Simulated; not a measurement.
**C2H8AsN: shift of H11 from N4 to As3**

Wanted: the energy profile along the shift of H11 from N4 to As3, from relaxed end points and a band of images. SMILES of the start: CC[AsH]N.

Program: an electronic-structure code. Level of theory: RKS PBE-D4/def2-SVP. These are calculated values, not measurements.

1 further run of the same task is left out (it didn't finish).

### 1 The structure to begin with

Bond lengths: C1–C2 1.496 Å, C2–As3 1.949 Å, As3–N4 1.845 Å, C1–H5 1.168 Å, C1–H6 1.086 Å, C1–H7 1.116 Å, C2–H8 1.085 Å, C2–H9 1.070 Å, As3–H10 1.610 Å, N4–H11 1.077 Å, N4–H12 1.015 Å. Angles (14 of 18 angles, heavy atoms first): C1–C2–As3 108.2°, C2–As3–N4 95.2°, C1–C2–H8 108.8°, C1–C2–H9 111.2°, As3–C2–H8 109.0°, As3–C2–H9 109.7°, C2–C1–H5 107.6°, C2–C1–H6 114.8°, C2–C1–H7 112.6°, C2–As3–H10 92.8°, N4–As3–H10 91.3°, As3–N4–H11 107.8°, As3–N4–H12 112.1°, H8–C2–H9 109.9°.

Coordinates:

```xyz
12

C    -0.0492    1.7961   -0.2522
C    -0.5358    0.3885   -0.1162
As    0.9955   -0.8051   -0.2909
N     0.1105   -2.3027    0.3236
H    -0.9799    2.4996   -0.1940
H     0.6301    2.1201    0.5310
H     0.3996    1.9999   -1.2537
H    -0.9711    0.2627    0.8702
H    -1.2622    0.1563   -0.8673
H     1.5271   -0.4667    1.1903
H    -0.5376   -2.6482   -0.4645
H     0.7499   -3.0557    0.5576
```

### 2 End point A

The input, input.yaml:

```yaml
crystal:
  periodic: [false, false, false]
  atoms:
    - { symbol: C, position_ang: [-0.0492, 1.7961, -0.2522] }
    - { symbol: C, position_ang: [-0.5358, 0.3885, -0.1162] }
    - { symbol: As, position_ang: [0.9955, -0.8051, -0.2909] }
    - { symbol: "N", position_ang: [0.1105, -2.3027, 0.3236] }
    - { symbol: H, position_ang: [-0.9799, 2.4996, -0.194] }
    - { symbol: H, position_ang: [0.6301, 2.1201, 0.531] }
    - { symbol: H, position_ang: [0.3996, 1.9999, -1.2537] }
    - { symbol: H, position_ang: [-0.9711, 0.2627, 0.8702] }
    - { symbol: H, position_ang: [-1.2622, 0.1563, -0.8673] }
    - { symbol: H, position_ang: [1.5271, -0.4667, 1.1903] }
    - { symbol: H, position_ang: [-0.5376, -2.6482, -0.4645] }
    - { symbol: H, position_ang: [0.7499, -3.0557, 0.5576] }
basis:
  gaussian: { orbitals: def2-SVP }
hamiltonian:
  xc: pbe
  dispersion: d4
relax:
  f_tol: 0.02
  max_steps: 50
```

Started as:

```sh
dft run input.yaml --threads 2 --pin off --max-ram 3072MiB --backend cpu --events-out ev --progress --plain --runs-dir out
```

Output (excerpt; [...] marks lines left out):

```text
Warning: RAYON_NUM_THREADS=2 ignored (pool sized by the plan → 2); use --threads N
[...]
Functional definition: PBE
[...]
1315 factors; their error is unknown
[...]
mean field -64510.90446491 eV, -2370.7320120237 hartree, gradient 2.3e-5 eV, S^2 0.000000; 0 other end points of the search recorded, 0 dependent functions left out
[...]
reference -64510.90449924 eV, -2370.7320132854 hartree; 30, 30 occupied and 84, 84 virtual orbitals, 1315 factors
relax step   1: F+E_penalty+E_count = -64511.13572087 eV  Δ(F+E_penalty+E_count) = +0.000e0 eV  max|allowed force component| = 2.166e0 eV/Å  Δτ_max = 0.0000 Å  (30 SCF iters, accepted)
[...]
relax step   7: F+E_penalty+E_count = -64511.45279491 eV  Δ(F+E_penalty+E_count) = +4.495e-2 eV  max|allowed force component| = 7.141e-1 eV/Å  Δτ_max = 0.1998 Å  (28 SCF iters, rejected (line search))
[...]
relax step   9: F+E_penalty+E_count = -64511.51579673 eV  Δ(F+E_penalty+E_count) = -8.259e-3 eV  max|allowed force component| = 2.200e-1 eV/Å  Δτ_max = 0.0981 Å  (29 SCF iters, accepted)
[...]
relax step  10: F+E_penalty+E_count = -64511.51414669 eV  Δ(F+E_penalty+E_count) = +1.650e-3 eV  max|allowed force component| = 6.333e-1 eV/Å  Δτ_max = 0.1446 Å  (30 SCF iters, rejected (line search))
[...]
relax step  11: F+E_penalty+E_count = -64511.52144730 eV  Δ(F+E_penalty+E_count) = -5.651e-3 eV  max|allowed force component| = 1.690e-1 eV/Å  Δτ_max = 0.0723 Å  (29 SCF iters, accepted)
[...]
1315 factors; their error is unknown
[...]
```

### 3 The output, continued: end point A relaxed

Output, continued:

```text
mean field -64511.30194252 eV, -2370.7466190565 hartree, gradient 1.6e-5 eV, S^2 0.000000; 0 other end points of the search recorded, 0 dependent functions left out
the calculation of the forces begins
reference -64511.30197765 eV, -2370.7466203476 hartree; 30, 30 occupied and 84, 84 virtual orbitals, 1315 factors
relax step  12: F+E_penalty+E_count = -64511.52795422 eV  Δ(F+E_penalty+E_count) = -6.507e-3 eV  max|allowed force component| = 1.099e-1 eV/Å  Δτ_max = 0.0750 Å  (30 SCF iters, accepted)
these checks for a lower state are left out or cut short: starts, cluster_reference, orbital_swaps, neighbouring_geometries, increment
1315 factors; their error is unknown
mean field -64511.31092752 eV, -2370.7469492495 hartree, gradient 2.1e-5 eV, S^2 0.000000; 0 other end points of the search recorded, 0 dependent functions left out
the calculation of the forces begins
reference -64511.31096266 eV, -2370.7469505405 hartree; 30, 30 occupied and 84, 84 virtual orbitals, 1315 factors
relax step  13: F+E_penalty+E_count = -64511.53719692 eV  Δ(F+E_penalty+E_count) = -9.243e-3 eV  max|allowed force component| = 9.854e-2 eV/Å  Δτ_max = 0.1125 Å  (30 SCF iters, accepted)
these checks for a lower state are left out or cut short: starts, cluster_reference, orbital_swaps, neighbouring_geometries, increment
1315 factors; their error is unknown
mean field -64511.30747606 eV, -2370.7468224105 hartree, gradient 2.7e-5 eV, S^2 0.000000; 0 other end points of the search recorded, 0 dependent functions left out
the calculation of the forces begins
reference -64511.30751130 eV, -2370.7468237053 hartree; 30, 30 occupied and 84, 84 virtual orbitals, 1315 factors
relax step  14: F+E_penalty+E_count = -64511.53365893 eV  Δ(F+E_penalty+E_count) = +3.538e-3 eV  max|allowed force component| = 3.829e-1 eV/Å  Δτ_max = 0.1688 Å  (27 SCF iters, rejected (line search))
these checks for a lower state are left out or cut short: starts, cluster_reference, orbital_swaps, neighbouring_geometries, increment
1315 factors; their error is unknown
mean field -64511.31785847 eV, -2370.7472039570 hartree, gradient 1.6e-5 eV, S^2 0.000000; 0 other end points of the search recorded, 0 dependent functions left out
the calculation of the forces begins
reference -64511.31789354 eV, -2370.7472052457 hartree; 30, 30 occupied and 84, 84 virtual orbitals, 1315 factors
relax step  15: F+E_penalty+E_count = -64511.54450014 eV  Δ(F+E_penalty+E_count) = -7.303e-3 eV  max|allowed force component| = 7.600e-2 eV/Å  Δτ_max = 0.0844 Å  (30 SCF iters, accepted)
these checks for a lower state are left out or cut short: starts, cluster_reference, orbital_swaps, neighbouring_geometries, increment
1315 factors; their error is unknown
mean field -64511.32342039 eV, -2370.7474083536 hartree, gradient 1.6e-5 eV, S^2 0.000000; 0 other end points of the search recorded, 0 dependent functions left out
the calculation of the forces begins
reference -64511.32345548 eV, -2370.7474096434 hartree; 30, 30 occupied and 84, 84 virtual orbitals, 1315 factors
relax step  16: F+E_penalty+E_count = -64511.55015441 eV  Δ(F+E_penalty+E_count) = -5.654e-3 eV  max|allowed force component| = 1.626e-1 eV/Å  Δτ_max = 0.0825 Å  (30 SCF iters, accepted)
these checks for a lower state are left out or cut short: starts, cluster_reference, orbital_swaps, neighbouring_geometries, increment
1315 factors; their error is unknown
mean field evaluation 128: about -64511.4060 eV, gradient 6.6e-2 eV
mean field -64511.32886973 eV, -2370.7476086134 hartree, gradient 2.0e-5 eV, S^2 0.000000; 0 other end points of the search recorded, 0 dependent functions left out
the calculation of the forces begins
reference -64511.32890486 eV, -2370.7476099043 hartree; 30, 30 occupied and 84, 84 virtual orbitals, 1315 factors
relax step  17: F+E_penalty+E_count = -64511.55620912 eV  Δ(F+E_penalty+E_count) = -6.055e-3 eV  max|allowed force component| = 6.021e-2 eV/Å  Δτ_max = 0.1266 Å  (30 SCF iters, accepted)
these checks for a lower state are left out or cut short: starts, cluster_reference, orbital_swaps, neighbouring_geometries, increment
1315 factors; their error is unknown
mean field -64511.32992798 eV, -2370.7476475032 hartree, gradient 1.5e-5 eV, S^2 0.000000; 0 other end points of the search recorded, 0 dependent functions left out
the calculation of the forces begins
reference -64511.32996309 eV, -2370.7476487937 hartree; 30, 30 occupied and 84, 84 virtual orbitals, 1315 factors
relax step  18: F+E_penalty+E_count = -64511.55770933 eV  Δ(F+E_penalty+E_count) = -1.500e-3 eV  max|allowed force component| = 6.252e-2 eV/Å  Δτ_max = 0.0855 Å  (29 SCF iters, accepted)
these checks for a lower state are left out or cut short: starts, cluster_reference, orbital_swaps, neighbouring_geometries, increment
1315 factors; their error is unknown
mean field -64511.33032040 eV, -2370.7476619245 hartree, gradient 1.7e-5 eV, S^2 0.000000; 0 other end points of the search recorded, 0 dependent functions left out
the calculation of the forces begins
reference -64511.33035551 eV, -2370.7476632149 hartree; 30, 30 occupied and 84, 84 virtual orbitals, 1315 factors
relax step  19: F+E_penalty+E_count = -64511.55812332 eV  Δ(F+E_penalty+E_count) = -4.140e-4 eV  max|allowed force component| = 1.800e-2 eV/Å  Δτ_max = 0.0126 Å  (30 SCF iters, accepted)
1315 factors; their error is unknown
mean field evaluation 160: about -64511.3302 eV, gradient 2.3e-1 eV
mean field -64511.33032040 eV, -2370.7476619245 hartree, gradient 1.9e-5 eV, S^2 0.000000; 1 other end points of the search recorded, 0 dependent functions left out
the calculation of the forces begins
reference -64511.33035551 eV, -2370.7476632149 hartree; 30, 30 occupied and 84, 84 virtual orbitals, 1315 factors
Total energy: -64511.55815843 eV, -2370.7560348176 hartree
Atom 0 at    -0.068047     1.869932    -0.162923 Å, force    -0.006981    -0.003594    -0.004383 eV/Å
Atom 1 at    -0.562412     0.425728    -0.128272 Å, force     0.017997    -0.007668    -0.004286 eV/Å
Atom 2 at     0.864461    -0.888222    -0.596286 Å, force    -0.009375     0.014001     0.006283 eV/Å
Atom 3 at    -0.054999    -2.402900     0.033085 Å, force     0.011472    -0.000555    -0.007875 eV/Å
Atom 4 at    -0.891091     2.585637     0.042933 Å, force     0.000354    -0.001028    -0.002637 eV/Å
Atom 5 at     0.722287     2.051673     0.595101 Å, force     0.005441    -0.004004     0.000946 eV/Å
Atom 6 at     0.357572     2.136421    -1.153292 Å, force    -0.003005     0.002845     0.002203 eV/Å
Atom 7 at    -0.969496     0.153122     0.867140 Å, force    -0.001586     0.001345     0.007579 eV/Å
Atom 8 at    -1.373585     0.252415    -0.865286 Å, force    -0.002817     0.005818    -0.003886 eV/Å
Atom 9 at     1.727482    -0.522474     0.651650 Å, force    -0.003696    -0.000445    -0.002285 eV/Å
Atom 10 at     0.408395    -3.253821    -0.308626 Å, force    -0.003907    -0.003895     0.003072 eV/Å
Atom 11 at    -0.083666    -2.462710     1.058678 Å, force    -0.003896    -0.002820     0.005268 eV/Å
Dipole moment:     0.039534    -0.053353     0.216813 e Å
```

Run time: 44 s. Hardware: 2 threads of Arm Neoverse V1, shared host; peak memory 0.16 GiB.

Step by step:

```csv
step,energy from step 1 (eV),largest force component (eV/Å)
1,0.0000,2.1664
2,-0.2620,0.9345
3,-0.3290,0.2450
4,-0.3392,0.2035
5,-0.3393,0.6348
6,-0.3620,0.1604
7x,-0.3171,0.7141
8,-0.3718,0.1130
9,-0.3801,0.2200
10x,-0.3784,0.6333
11,-0.3857,0.1690
12,-0.3922,0.1099
13,-0.4015,0.0985
14x,-0.3979,0.3829
15,-0.4088,0.0760
16,-0.4144,0.1626
17,-0.4205,0.0602
18,-0.4220,0.0625
19,-0.4224,0.0180
```

Step 1 is the start. 3 steps were tried and not accepted (marked x).

After: Bond lengths: C1–C2 1.527 Å, C2–As3 1.995 Å, As3–N4 1.880 Å, C1–H5 1.110 Å, C1–H6 1.110 Å, C1–H7 1.110 Å, C2–H8 1.109 Å, C2–H9 1.110 Å, As3–H10 1.561 Å, N4–H11 1.027 Å, N4–H12 1.028 Å. Angles (14 of 18 angles, heavy atoms first): C1–C2–As3 112.7°, C2–As3–N4 95.9°, C1–C2–H8 111.8°, C1–C2–H9 111.7°, As3–C2–H8 108.1°, As3–C2–H9 105.3°, C2–C1–H5 111.4°, C2–C1–H6 111.7°, C2–C1–H7 111.8°, C2–As3–H10 93.1°, N4–As3–H10 101.0°, As3–N4–H11 109.6°, As3–N4–H12 113.2°, H8–C2–H9 106.8°.

### 4 Relaxing end B

The second end starts from a geometry with the move made by hand.

input.yaml: that of step 2 with these lines changed.

```diff
@@ -13,3 +13,3 @@
     - { symbol: H, position_ang: [1.5271, -0.4667, 1.1903] }
-    - { symbol: H, position_ang: [-0.5376, -2.6482, -0.4645] }
+    - { symbol: H, position_ang: [1.38925, -1.41331, -1.62711] }
     - { symbol: H, position_ang: [0.7499, -3.0557, 0.5576] }
@@ -23 +23,3 @@
   max_steps: 50
+output:
+  orbitals: {}
```

Started as:

```sh
dft run input.yaml --threads 2 --pin off --max-ram 3072MiB --backend cpu --events-out ev --progress --plain --runs-dir out
```

Output:

```text
Warning: RAYON_NUM_THREADS=2 ignored (pool sized by the plan → 2); use --threads N
The last accepted step is kept in <dir> (removed where the run ends without a failure and the disk answers)
Engine: dft, aarch64-unknown-linux-gnu
[... 1 set-up line as earlier in the session ...]
  parameter kappa = 0.804
  parameter beta = 0.06672455060314922
  exchange = pbe_x(kappa = kappa, mu = beta*pi^2/3)
  correlation = pbe_c(beta = beta)
1315 factors; their error is unknown
mean field evaluation 1: about -64485.2718 eV, gradient 9.5e1 eV
mean field evaluation 2: about -64321.9039 eV, gradient 1.9e2 eV
mean field evaluation 4: about -64505.4407 eV, gradient 2.1e1 eV
mean field evaluation 8: about -64487.9850 eV, gradient 6.1e1 eV
mean field evaluation 16: about -64506.7152 eV, gradient 6.9e-3 eV
mean field evaluation 32: about -64506.3298 eV, gradient 7.4e0 eV
mean field -64506.71515552 eV, -2370.5780577436 hartree, gradient 2.3e-5 eV, S^2 0.000000; 2 other end points of the search recorded, 0 dependent functions left out
the calculation of the forces begins
reference -64506.71519066 eV, -2370.5780590347 hartree; 30, 30 occupied and 84, 84 virtual orbitals, 1315 factors
relax step   1: F+E_penalty+E_count = -64506.95317682 eV  Δ(F+E_penalty+E_count) = +0.000e0 eV  max|allowed force component| = 3.974e0 eV/Å  Δτ_max = 0.0000 Å  (142 SCF iters, accepted)
these checks for a lower state are left out or cut short: starts, cluster_reference, orbital_swaps, neighbouring_geometries, increment
1315 factors; their error is unknown
mean field -64508.40411635 eV, -2370.6401259091 hartree, gradient 7.6e-6 eV, S^2 0.000000; 1 other end points of the search recorded, 0 dependent functions left out
the calculation of the forces begins
reference -64508.40415306 eV, -2370.6401272581 hartree; 30, 30 occupied and 84, 84 virtual orbitals, 1315 factors
relax step   2: F+E_penalty+E_count = -64508.63861790 eV  Δ(F+E_penalty+E_count) = -1.685e0 eV  max|allowed force component| = 2.939e0 eV/Å  Δτ_max = 0.1948 Å  (57 SCF iters, accepted)
these checks for a lower state are left out or cut short: starts, cluster_reference, orbital_swaps, neighbouring_geometries, increment
1315 factors; their error is unknown
mean field -64509.02001512 eV, -2370.6627597716 hartree, gradient 2.3e-5 eV, S^2 0.000000; 0 other end points of the search recorded, 0 dependent functions left out
the calculation of the forces begins
reference -64509.02005253 eV, -2370.6627611464 hartree; 30, 30 occupied and 84, 84 virtual orbitals, 1315 factors
relax step   3: F+E_penalty+E_count = -64509.25295474 eV  Δ(F+E_penalty+E_count) = -6.143e-1 eV  max|allowed force component| = 2.047e0 eV/Å  Δτ_max = 0.1961 Å  (36 SCF iters, accepted)
these checks for a lower state are left out or cut short: starts, cluster_reference, orbital_swaps, neighbouring_geometries, increment
1315 factors; their error is unknown
mean field evaluation 64: about -64509.1482 eV, gradient 8.1e0 eV
mean field -64509.27248118 eV, -2370.6720377281 hartree, gradient 9.6e-6 eV, S^2 0.000000; 0 other end points of the search recorded, 0 dependent functions left out
the calculation of the forces begins
reference -64509.27251824 eV, -2370.6720390898 hartree; 30, 30 occupied and 84, 84 virtual orbitals, 1315 factors
relax step   4: F+E_penalty+E_count = -64509.50744487 eV  Δ(F+E_penalty+E_count) = -2.545e-1 eV  max|allowed force component| = 1.007e0 eV/Å  Δτ_max = 0.2000 Å  (30 SCF iters, accepted)
these checks for a lower state are left out or cut short: starts, cluster_reference, orbital_swaps, neighbouring_geometries, increment
1315 factors; their error is unknown
mean field -64509.37098478 eV, -2370.6756576684 hartree, gradient 1.0e-5 eV, S^2 0.000000; 0 other end points of the search recorded, 0 dependent functions left out
the calculation of the forces begins
reference -64509.37102164 eV, -2370.6756590231 hartree; 30, 30 occupied and 84, 84 virtual orbitals, 1315 factors
relax step   5: F+E_penalty+E_count = -64509.60655498 eV  Δ(F+E_penalty+E_count) = -9.911e-2 eV  max|allowed force component| = 8.129e-1 eV/Å  Δτ_max = 0.2000 Å  (30 SCF iters, accepted)
these checks for a lower state are left out or cut short: starts, cluster_reference, orbital_swaps, neighbouring_geometries, increment
1315 factors; their error is unknown
mean field -64509.39332732 eV, -2370.6764787418 hartree, gradient 7.4e-6 eV, S^2 0.000000; 0 other end points of the search recorded, 0 dependent functions left out
the calculation of the forces begins
reference -64509.39336400 eV, -2370.6764800898 hartree; 30, 30 occupied and 84, 84 virtual orbitals, 1315 factors
relax step   6: F+E_penalty+E_count = -64509.63037151 eV  Δ(F+E_penalty+E_count) = -2.382e-2 eV  max|allowed force component| = 2.630e-1 eV/Å  Δτ_max = 0.1014 Å  (30 SCF iters, accepted)
these checks for a lower state are left out or cut short: starts, cluster_reference, orbital_swaps, neighbouring_geometries, increment
1315 factors; their error is unknown
mean field -64509.40760159 eV, -2370.6770033113 hartree, gradient 2.0e-5 eV, S^2 0.000000; 0 other end points of the search recorded, 0 dependent functions left out
the calculation of the forces begins
reference -64509.40763830 eV, -2370.6770046604 hartree; 30, 30 occupied and 84, 84 virtual orbitals, 1315 factors
relax step   7: F+E_penalty+E_count = -64509.64411648 eV  Δ(F+E_penalty+E_count) = -1.374e-2 eV  max|allowed force component| = 7.213e-2 eV/Å  Δτ_max = 0.0490 Å  (30 SCF iters, accepted)
these checks for a lower state are left out or cut short: starts, cluster_reference, orbital_swaps, neighbouring_geometries, increment
1315 factors; their error is unknown
mean field evaluation 96: about -64509.4098 eV, gradient 1.3e-3 eV
mean field -64509.40979335 eV, -2370.6770838571 hartree, gradient 1.4e-5 eV, S^2 0.000000; 0 other end points of the search recorded, 0 dependent functions left out
the calculation of the forces begins
reference -64509.40983014 eV, -2370.6770852090 hartree; 30, 30 occupied and 84, 84 virtual orbitals, 1315 factors
relax step   8: F+E_penalty+E_count = -64509.64644983 eV  Δ(F+E_penalty+E_count) = -2.333e-3 eV  max|allowed force component| = 1.303e-2 eV/Å  Δτ_max = 0.0388 Å  (29 SCF iters, accepted)
these checks for a lower state are left out or cut short: starts, cluster_reference, orbital_swaps, neighbouring_geometries, increment
1315 factors; their error is unknown
mean field -64509.41012975 eV, -2370.6770962197 hartree, gradient 1.3e-5 eV, S^2 0.000000; 0 other end points of the search recorded, 0 dependent functions left out
the calculation of the forces begins
reference -64509.41016658 eV, -2370.6770975730 hartree; 30, 30 occupied and 84, 84 virtual orbitals, 1315 factors
relax step   9: F+E_penalty+E_count = -64509.64677353 eV  Δ(F+E_penalty+E_count) = -3.237e-4 eV  max|allowed force component| = 1.228e-2 eV/Å  Δτ_max = 0.0259 Å  (31 SCF iters, accepted)
1315 factors; their error is unknown
mean field -64509.41012975 eV, -2370.6770962197 hartree, gradient 1.6e-5 eV, S^2 0.000000; 1 other end points of the search recorded, 0 dependent functions left out
the calculation of the forces begins
reference -64509.41016658 eV, -2370.6770975730 hartree; 30, 30 occupied and 84, 84 virtual orbitals, 1315 factors
Total energy: -64509.64681035 eV, -2370.6857940714 hartree
Atom 0 at    -0.052270     1.789885    -0.309603 Å, force    -0.004901     0.007372     0.002101 eV/Å
Atom 1 at    -0.595342     0.385468    -0.062228 Å, force     0.003056     0.003567    -0.004520 eV/Å
Atom 2 at     0.773871    -0.999109    -0.015534 Å, force     0.004564     0.004603    -0.009923 eV/Å
Atom 3 at    -0.007616    -2.475322     0.403043 Å, force    -0.003766    -0.005266     0.000148 eV/Å
Atom 4 at    -0.877649     2.530718    -0.333817 Å, force     0.012282    -0.005460    -0.001942 eV/Å
Atom 5 at     0.651930     2.106471     0.487351 Å, force    -0.007271    -0.002965    -0.008673 eV/Å
Atom 6 at     0.483908     1.862587    -1.278615 Å, force    -0.008147    -0.003207     0.008404 eV/Å
Atom 7 at    -1.125184     0.296606     0.907959 Å, force     0.004997    -0.000612    -0.000430 eV/Å
Atom 8 at    -1.309827     0.061464    -0.846102 Å, force     0.001037     0.003739     0.002297 eV/Å
Atom 9 at     1.869515    -0.347268     0.885063 Å, force    -0.000450    -0.001366     0.000283 eV/Å
Atom 10 at     1.499479    -0.794147    -1.382283 Å, force    -0.002679     0.002603     0.010530 eV/Å
Atom 11 at     0.692934    -3.237664     0.416055 Å, force     0.001277    -0.003009     0.001725 eV/Å
Dipole moment:     0.244393     0.510223    -0.145166 e Å
```

Wall time 27 s (2 threads of Arm Neoverse V1, shared host); peak memory 0.16 GiB.

The steps of the relaxation:

```csv
step,energy from step 1 (eV),largest force component (eV/Å)
1,0.0000,3.9738
2,-1.6854,2.9387
3,-2.2998,2.0474
4,-2.5543,1.0067
5,-2.6534,0.8129
6,-2.6772,0.2630
7,-2.6909,0.0721
8,-2.6933,0.0130
9,-2.6936,0.0123
```

Step 1 is the start.

After: Bond lengths: C1–C2 1.526 Å, C2–As3 1.948 Å, As3–N4 1.722 Å, C1–H5 1.109 Å, C1–H6 1.110 Å, C1–H7 1.110 Å, C2–H8 1.109 Å, C2–H9 1.109 Å, As3–H10 1.561 Å, As3–H11 1.561 Å, N4–H12 1.035 Å. Angles (14 of 19 angles, heavy atoms first): C1–C2–As3 114.1°, C2–As3–N4 107.2°, C1–C2–H8 112.7°, C1–C2–H9 112.6°, As3–C2–H8 104.9°, As3–C2–H9 105.2°, C2–C1–H5 110.7°, C2–C1–H6 111.8°, C2–C1–H7 111.9°, C2–As3–H10 102.1°, C2–As3–H11 102.3°, N4–As3–H10 122.4°, N4–As3–H11 122.4°, As3–N4–H12 109.1°.

[end of part 1 of 4]
